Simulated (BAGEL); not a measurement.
# quartet AlClOF at 3 levels

Wanted: a comparison of 3 runs (UHF/STO-3G, UHF/3-21G, UHF/6-31G*) of quartet AlClOF. 

The results are computed with BAGEL 1.2.2.

1 further run of the same task is left out (it didn't finish).

### Step 1. The system as given

The species is AlClOF (4 atoms), meant as a quartet with charge 0. SMILES of the parent species: `[O][Al]([F])[Cl]`. The shape is that of a PBE0-D4/def2-TZVP optimisation. That shape belongs to the parent species and isn't relaxed for this state.

Bond lengths: O1–Al2 1.724 Å, Al2–F3 1.632 Å, Al2–Cl4 2.063 Å. Angles: O1–Al2–F3 118.6°, O1–Al2–Cl4 118.4°, F3–Al2–Cl4 122.9°.

### Step 2. The energy at UHF/STO-3G (density fitting with qzvpp-jkfit) (run 1)

Input file hf.json:

```json
{ "bagel" : [

{
  "title" : "molecule",
  "basis" : "sto-3g",
  "df_basis" : "qzvpp-jkfit",
  "angstrom" : true,
  "geometry" : [
    { "atom" : "O", "xyz" : [    0.993300,    0.591700,    1.294800 ] },
    { "atom" : "Al", "xyz" : [    0.061900,   -0.095200,    0.016700 ] },
    { "atom" : "F", "xyz" : [    0.278100,   -1.671200,   -0.348900 ] },
    { "atom" : "Cl", "xyz" : [   -1.277700,    1.114400,   -0.982900 ] }
  ]
},
{ "title" : "uhf", "nopen" : 3 },
{ "title" : "print", "file" : "orbitals.molden", "orbitals" : true }

]}
```

Command:

```
$ BAGEL_NUM_THREADS=1 BAGEL hf.json > hf.out
```

Standard output:

```text
* using 1 threads per process

  ===============================================================
  ===============================================================

  *** Geometry ***

  { "atom" : "O", "xyz" : [      1.877065,      1.118151,      2.446817 ] },
  { "atom" : "Al", "xyz" : [      0.116974,     -0.179902,      0.031558 ] },
  { "atom" : "F", "xyz" : [      0.525533,     -3.158110,     -0.659325 ] },
  { "atom" : "Cl", "xyz" : [     -2.414503,      2.105911,     -1.857412 ] },

  Number of auxiliary basis functions:      410

  Since a DF basis is specified, we compute 2- and 3-index integrals:
    o Being stored without compression. Storage requirement is 0.003 GB

  Number of basis functions:       28
  Number of electrons      :       47

    * METHOD: MOLECULE                             0.09

  *** Open-shell HF ***

  === Nuclear Repulsion ===
   186.7056535668

      * DIIS with orbital gradients will be used.

  === UHF iteration (sto-3g) ===
      0       -865.24747717          0.03051364           0.02
      1       -865.36204835          0.00965635           0.02
      2       -865.37217252          0.00281203           0.02
      3       -865.37370391          0.00101584           0.02
      4       -865.37433860          0.00029877           0.02
      5       -865.37437869          0.00006513           0.02
      6       -865.37438056          0.00002422           0.02
      7       -865.37438081          0.00001693           0.02
      8       -865.37438094          0.00001380           0.02
      9       -865.37438109          0.00001044           0.02
     10       -865.37438125          0.00000555           0.02
     11       -865.37438129          0.00000131           0.02
     12       -865.37438130          0.00000041           0.02
     13       -865.37438130          0.00000017           0.02
     14       -865.37438130          0.00000010           0.02
     15       -865.37438130          0.00000008           0.02
     16       -865.37438130          0.00000008           0.02
     17       -865.37438130          0.00000007           0.02
     18       -865.37438130          0.00000007           0.02
     19       -865.37438130          0.00000006           0.02
     20       -865.37438130          0.00000006           0.02
     21       -865.37438130          0.00000005           0.02
     22       -865.37438130          0.00000003           0.02
     23       -865.37438130          0.00000001           0.02
     24       -865.37438130          0.00000001           0.02
    * SCF iteration converged.

    * S^2 (UHF) is 3.7604

    * Permanent dipole moment:
           (   -1.608651,     0.061684,    -1.732181) a.u.

    * METHOD: UHF                                  0.65

    * METHOD: PRINT                                0.00

  ===============================================================
```

It took 0.91 s on 1 thread of Arm Neoverse V2, shared host; peak memory 0.081 GiB.

### Step 3. The energy at UHF/3-21G (density fitting with qzvpp-jkfit) (run 2)

Input file job.json:

```json
{ "bagel" : [

{
  "title" : "molecule",
  "basis" : "3-21g",
  "df_basis" : "qzvpp-jkfit",
  "angstrom" : true,
  "geometry" : [
    { "atom" : "O", "xyz" : [       0.993300,       0.591700,       1.294800 ] },
    { "atom" : "Al", "xyz" : [       0.061900,      -0.095200,       0.016700 ] },
    { "atom" : "F", "xyz" : [       0.278100,      -1.671200,      -0.348900 ] },
    { "atom" : "Cl", "xyz" : [      -1.277700,       1.114400,      -0.982900 ] }
  ]
},

{ "title" : "uhf", "nopen" : 3 },

{ "title" : "print", "file" : "orbitals.molden", "orbitals" : true }

]}
```

Command:

```
$ BAGEL_NUM_THREADS=1 BAGEL job.json > job.out
```

Standard output:

```text
* using 1 threads per process

  ===============================================================
  ===============================================================

  *** Geometry ***

  { "atom" : "O", "xyz" : [      1.877065,      1.118151,      2.446817 ] },
  { "atom" : "Al", "xyz" : [      0.116974,     -0.179902,      0.031558 ] },
  { "atom" : "F", "xyz" : [      0.525533,     -3.158110,     -0.659325 ] },
  { "atom" : "Cl", "xyz" : [     -2.414503,      2.105911,     -1.857412 ] },

  Number of auxiliary basis functions:      410

  Since a DF basis is specified, we compute 2- and 3-index integrals:
    o Being stored without compression. Storage requirement is 0.006 GB

  Number of basis functions:       44
  Number of electrons      :       47

    * METHOD: MOLECULE                             0.09

  *** Open-shell HF ***

  === Nuclear Repulsion ===
   186.7056535668

      * DIIS with orbital gradients will be used.

  === UHF iteration (3-21g) ===
      0       -870.82829089          0.06216520           0.04
      1       -870.98829652          0.05146273           0.04
      2       -871.07302904          0.03475864           0.04
      3       -871.16024531          0.00554231           0.04
      4       -871.17126946          0.00280468           0.04
      5       -871.17442706          0.00138961           0.04
      6       -871.17535638          0.00070316           0.04
      7       -871.17569541          0.00054514           0.04
      8       -871.17584555          0.00047029           0.04
      9       -871.17602115          0.00037386           0.04
[... 16 lines of this table left out ...]
     26       -871.17630360          0.00000001           0.04
     27       -871.17630360          0.00000001           0.04
     28       -871.17630360          0.00000001           0.04
     29       -871.17630360          0.00000001           0.04
    * SCF iteration converged.

    * S^2 (UHF) is 3.7571

    * Permanent dipole moment:
           (   -1.127487,    -0.248654,    -1.325083) a.u.

    * METHOD: UHF                                  1.26

    * METHOD: PRINT                                0.00

  ===============================================================
```

It took 1.5 s on 1 thread of Arm Neoverse V2, shared host; peak memory 0.081 GiB.

### Step 4. The energy at UHF/6-31G(d) (density fitting with qzvpp-jkfit, spherical functions) (run 3)

Input file input.json:

```json
{ "bagel" : [

{
  "title" : "molecule",
  "basis" : "6-31gs.json",
  "df_basis" : "qzvpp-jkfit",
  "angstrom" : true,
  "geometry" : [
    { "atom" : "O", "xyz" : [    0.993300,    0.591700,    1.294800 ] },
    { "atom" : "Al", "xyz" : [    0.061900,   -0.095200,    0.016700 ] },
    { "atom" : "F", "xyz" : [    0.278100,   -1.671200,   -0.348900 ] },
    { "atom" : "Cl", "xyz" : [   -1.277700,    1.114400,   -0.982900 ] }
  ]
},
{
  "title" : "uhf",
  "charge" : 0,
  "nopen" : 3
},
{
  "title" : "print",
  "file" : "orbitals.molden",
  "orbitals" : true
}

]}
```

The basis set 6-31G* is read from a file made from the Basis Set Exchange's data (not shown).

Command:

```
$ BAGEL_NUM_THREADS=1 BAGEL input.json > input.out
```

Standard output:

```text
* using 1 threads per process

  ===============================================================
  ===============================================================

  *** Geometry ***

  { "atom" : "O", "xyz" : [      1.877065,      1.118151,      2.446817 ] },
  { "atom" : "Al", "xyz" : [      0.116974,     -0.179902,      0.031558 ] },
  { "atom" : "F", "xyz" : [      0.525533,     -3.158110,     -0.659325 ] },
  { "atom" : "Cl", "xyz" : [     -2.414503,      2.105911,     -1.857412 ] },

  Number of auxiliary basis functions:      410

  Since a DF basis is specified, we compute 2- and 3-index integrals:
    o Being stored without compression. Storage requirement is 0.013 GB

  Number of basis functions:       64
  Number of electrons      :       47

    * METHOD: MOLECULE                             0.13

  *** Open-shell HF ***

  === Nuclear Repulsion ===
   186.7056535668

      * DIIS with orbital gradients will be used.

  === UHF iteration (6-31gs.json) ===
      0       -874.55739348          0.07459332           0.07
      1       -872.22225356          0.13985175           0.07
      2       -865.20927657          0.19097960           0.07
      3       -875.22966131          0.03967739           0.07
      4       -875.56039009          0.01387427           0.07
      5       -875.59145480          0.00571264           0.06
      6       -875.60056146          0.00167900           0.06
      7       -875.60167029          0.00077396           0.06
      8       -875.60226429          0.00051796           0.06
      9       -875.60257227          0.00040181           0.06
[... 26 lines of this table left out ...]
     36       -875.60324591          0.00000002           0.06
     37       -875.60324591          0.00000001           0.06
     38       -875.60324591          0.00000001           0.06
     39       -875.60324591          0.00000001           0.06
    * SCF iteration converged.

    * S^2 (UHF) is 3.7610

    * Permanent dipole moment:
           (   -0.894920,    -0.531350,    -1.180268) a.u.

    * METHOD: UHF                                  2.64

    * METHOD: PRINT                                0.01

  ===============================================================
```

Wall time 3 s (1 thread of Arm Neoverse V2, shared host); peak memory 0.082 GiB.

### Step 5. Overview of the runs

```
run                                                               level  energy (Eh)  dipole moment (D)   ⟨S²⟩  wall time
  1                       UHF/STO-3G (density fitting with qzvpp-jkfit)  -865.374381               6.01  3.760     0.91 s
  2                        UHF/3-21G (density fitting with qzvpp-jkfit)  -871.176304               4.47  3.757      1.5 s
  3  UHF/6-31G* (density fitting with qzvpp-jkfit, spherical functions)  -875.603246               4.00  3.761        3 s
```

### Step 6. Results

```
            quantity          value
 run 3: total energy  -875.60325 Eh
run 3: dipole moment         4.00 D
         run 3: ⟨S²⟩          3.761
```

In words: The dipole moment (its size) runs from 4.00 D (UHF/6-31G*) to 6.01 D (UHF/STO-3G). In run 1 the basis is minimal, so the values are rough. All runs together took 5.4 s, the longest 3 s.
